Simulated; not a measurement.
# CH8BPS: single point in a Gaussian basis in Python

Wanted for CH8BPS: a single point in a Gaussian basis. SMILES: CS[BH2-][PH3+].

Computed with an electronic-structure code through its Python package. Level of theory: B3LYP/def2-SVPD.

### Step 1. The structure

Bond lengths: C1–S2 1.821 Å, S2–B3 1.899 Å, B3–P4 1.893 Å, C1–H5 1.110 Å, C1–H6 1.110 Å, C1–H7 1.109 Å, B3–H8 1.191 Å, B3–H9 1.191 Å, P4–H10 1.408 Å, P4–H11 1.408 Å, P4–H12 1.408 Å. Angles (14 of 19 angles, heavy atoms first): C1–S2–B3 94.9°, S2–B3–P4 109.3°, S2–C1–H5 110.3°, S2–C1–H6 110.3°, S2–C1–H7 108.9°, S2–B3–H8 109.9°, S2–B3–H9 109.9°, P4–B3–H8 109.1°, P4–B3–H9 109.1°, B3–P4–H10 109.4°, B3–P4–H11 109.4°, B3–P4–H12 109.4°, H5–C1–H6 109.9°, H5–C1–H7 108.7°.

No structure file is read: the coordinates are typed or built in the script.

### Step 2. The script

File energy_ch8bps.py:

```python
import dft as az
from ase import Atoms
import numpy as np

atoms = Atoms(["C", "S", "B", "P", "H", "H", "H", "H", "H", "H", "H", "H"], positions=[
    (2.2103, 0.3969, 0.4911),
    (0.5127, 0.5746, 1.1243),
    (-0.3095, -0.2118, -0.3959),
    (-2.1861, -0.2326, -0.1509),
    (2.4487, -0.6746, 0.3243),
    (2.3285, 0.9619, -0.4573),
    (2.9185, 0.8066, 1.24),
    (-0.0507, 0.423, -1.3703),
    (0.0781, -1.3301, -0.533),
    (-2.5004, -0.9846, 0.9968),
    (-2.7977, -0.8153, -1.2768),
    (-2.6525, 1.086, 0.0078),
])
system = az.Crystal.molecule_from_ase(atoms)

base = (
    system.calculation()
    .basis(gaussian="def2-SVPD")
    .functional("b3lyp")
    .scf(lower_state_search="standard")
    .forces()
)
done = base.run(threads=1)
data = done.report

for key in ("converged", "free_energy_ev", "reference_energy_ev", "n_frozen", "n_occupied", "n_virtual"):
    print(f"{key:22s} {data[key]}")

field = data["mean_field"]
print("<S^2> =", round(abs(field["state"]["spin_squared"]), 4), " relativity:", field["relativity"])
print("passes:", field["passes"])
if "symmetry" in field:
    print("occupied orbitals by irrep:", field["symmetry"]["occupied"])

symbols = [site.symbol for site in system.cartesian_sites]
print("forces (eV/A)")
for symbol, f in zip(symbols, data["forces_ev_ang"]):
    print(f"  {symbol:2s} {f[0]:9.4f} {f[1]:9.4f} {f[2]:9.4f}")

charges = data["charge_distribution"]
print("dipole moment", round(4.803205 * float(np.linalg.norm(charges["dipole_moment_e_ang"])), 3), "D")
print("Mulliken:", [(s, round(q, 3)) for s, q in zip(symbols, charges["mulliken_charges_e"])])
```

### Step 3. The run

Launch:

```console
$ python energy_ch8bps.py
```

Log:

```text
converged              True
free_energy_ev         -21961.528824205154
reference_energy_ev    -21961.528824205154
n_frozen               0
n_occupied             [25, 25]
n_virtual              [130, 130]
<S^2> = 0.0  relativity: none
passes: {'evaluations': 15, 'products': 15}
occupied orbitals by irrep: [{'A': 25}, {'A': 25}]
forces (eV/A)
  C     0.5486    0.0420    0.0067
  S    -0.0330    0.2060    0.4358
  B     0.7619    0.1065    0.1101
  P     1.1169   -0.0043   -0.1791
  H    -0.0495    0.3662   -0.0065
  H    -0.0051   -0.2376    0.2810
  H    -0.2565   -0.1266   -0.2255
  H    -0.2174    0.3768   -0.6093
  H    -0.1369   -0.7299   -0.0797
  H    -0.6084    0.0784   -0.0129
  H    -0.5276    0.0530    0.1921
  H    -0.5932   -0.1305    0.0873
dipole moment 4.725 D
Mulliken: [('C', 0.396), ('S', -0.633), ('B', -0.72), ('P', -0.377), ('H', -0.054), ('H', -0.054), ('H', -0.155), ('H', 0.379), ('H', 0.379), ('H', 0.279), ('H', 0.281), ('H', 0.279)]
```

Run time: 8.5 s. Hardware: 1 thread of Arm Neoverse V2, shared host; peak memory 0.43 GiB.

Lines on the test bed's own set-up are left out of the output.

### Step 4. Size and end state of the run

The report of the run holds:

| item | value |
| --- | --- |
| SCF cycles in all | 17 |
| orbitals | 155 |
| total energy (eV) | -21961.52882 |

### Step 5. The command-line twin

Run from a file, the same calculation prints its log.

File input.yaml:

```yaml
crystal:
  periodic: [false, false, false]
  atoms:
    - { symbol: C, position_ang: [2.2103, 0.3969, 0.4911] }
    - { symbol: S, position_ang: [0.5127, 0.5746, 1.1243] }
    - { symbol: B, position_ang: [-0.3095, -0.2118, -0.3959] }
    - { symbol: P, position_ang: [-2.1861, -0.2326, -0.1509] }
    - { symbol: H, position_ang: [2.4487, -0.6746, 0.3243] }
    - { symbol: H, position_ang: [2.3285, 0.9619, -0.4573] }
    - { symbol: H, position_ang: [2.9185, 0.8066, 1.24] }
    - { symbol: H, position_ang: [-0.0507, 0.423, -1.3703] }
    - { symbol: H, position_ang: [0.0781, -1.3301, -0.533] }
    - { symbol: H, position_ang: [-2.5004, -0.9846, 0.9968] }
    - { symbol: H, position_ang: [-2.7977, -0.8153, -1.2768] }
    - { symbol: H, position_ang: [-2.6525, 1.086, 0.0078] }
basis:
  gaussian: { orbitals: def2-SVPD }
hamiltonian:
  xc: b3lyp
scf:
  lower_state_search: standard
output:
  forces: true
```

Launch:

```console
$ dft run input.yaml --threads 1 --pin off --max-ram 4096MiB --backend cpu --events-out ev --progress --plain --runs-dir out
```

Log:

```text
Warning: RAYON_NUM_THREADS=1 ignored (pool sized by the plan → 1); use --threads N
Engine: dft, aarch64-unknown-linux-gnu
Functional definition: B3LYP
  parameter a0 = 0.2
  parameter ax = 0.72
  parameter ac = 0.81
  exchange = (1 - a0 - ax)*slater_x + ax*b88_x + a0*exact_x
  correlation = (1 - ac)*vwn_rpa_c + ac*lyp_c
1360 factors; their error is unknown
mean field evaluation 1: about -21954.8852 eV, gradient 4.7e1 eV
mean field evaluation 2: about -21949.0536 eV, gradient 6.3e1 eV
mean field evaluation 4: about -21961.4008 eV, gradient 2.2e0 eV
mean field evaluation 8: about -21961.4149 eV, gradient 2.3e-2 eV
mean field evaluation 16: about -21961.5285 eV, gradient 3.8e-5 eV
mean field -21961.52850404 eV, -807.0712864648 hartree, gradient 3.8e-5 eV, S^2 0.000000; 0 other end points of the search recorded, 0 dependent functions left out
the calculation of the forces begins
reference -21961.52882421 eV, -807.0712982306 hartree; 25, 25 occupied and 130, 130 virtual orbitals, 1360 factors
Total energy: -21961.52882421 eV, -807.0712982306 hartree
Atom 0 at     2.210300     0.396900     0.491100 Å, force     0.548633     0.042011     0.006692 eV/Å
Atom 1 at     0.512700     0.574600     1.124300 Å, force    -0.033009     0.205956     0.435793 eV/Å
Atom 2 at    -0.309500    -0.211800    -0.395900 Å, force     0.761892     0.106525     0.110088 eV/Å
Atom 3 at    -2.186100    -0.232600    -0.150900 Å, force     1.116937    -0.004307    -0.179119 eV/Å
Atom 4 at     2.448700    -0.674600     0.324300 Å, force    -0.049524     0.366170    -0.006482 eV/Å
Atom 5 at     2.328500     0.961900    -0.457300 Å, force    -0.005097    -0.237648     0.281048 eV/Å
Atom 6 at     2.918500     0.806600     1.240000 Å, force    -0.256451    -0.126568    -0.225539 eV/Å
Atom 7 at    -0.050700     0.423000    -1.370300 Å, force    -0.217376     0.376795    -0.609335 eV/Å
Atom 8 at     0.078100    -1.330100    -0.533000 Å, force    -0.136864    -0.729904    -0.079721 eV/Å
Atom 9 at    -2.500400    -0.984600     0.996800 Å, force    -0.608396     0.078436    -0.012862 eV/Å
Atom 10 at    -2.797700    -0.815300    -1.276800 Å, force    -0.527569     0.053048     0.192145 eV/Å
Atom 11 at    -2.652500     1.086000     0.007800 Å, force    -0.593175    -0.130513     0.087292 eV/Å
Dipole moment:    -0.931580    -0.189302    -0.253202 e Å
```

Wall time 8 s (1 thread of Arm Neoverse V2, shared host); peak memory 0.35 GiB.

Script and command line differ by 0.000 meV in the energy.

### Step 6. What came out

```
     quantity           value
 total energy  -21961.5288 eV
largest force      1.131 eV/Å
dipole moment          4.73 D
```

Forces reach 1.13 eV/Å, so the atoms aren't at rest. Caveats:
- The geometry is a force-field or estimated start, not a minimum of this method, and the basis set is short of its limit.
- b3lyp holds the VWN-RPA fit, as in Gaussian; the form of ORCA and Turbomole is b3lyp5.
- Mulliken charges are unreliable in a basis with diffuse functions.
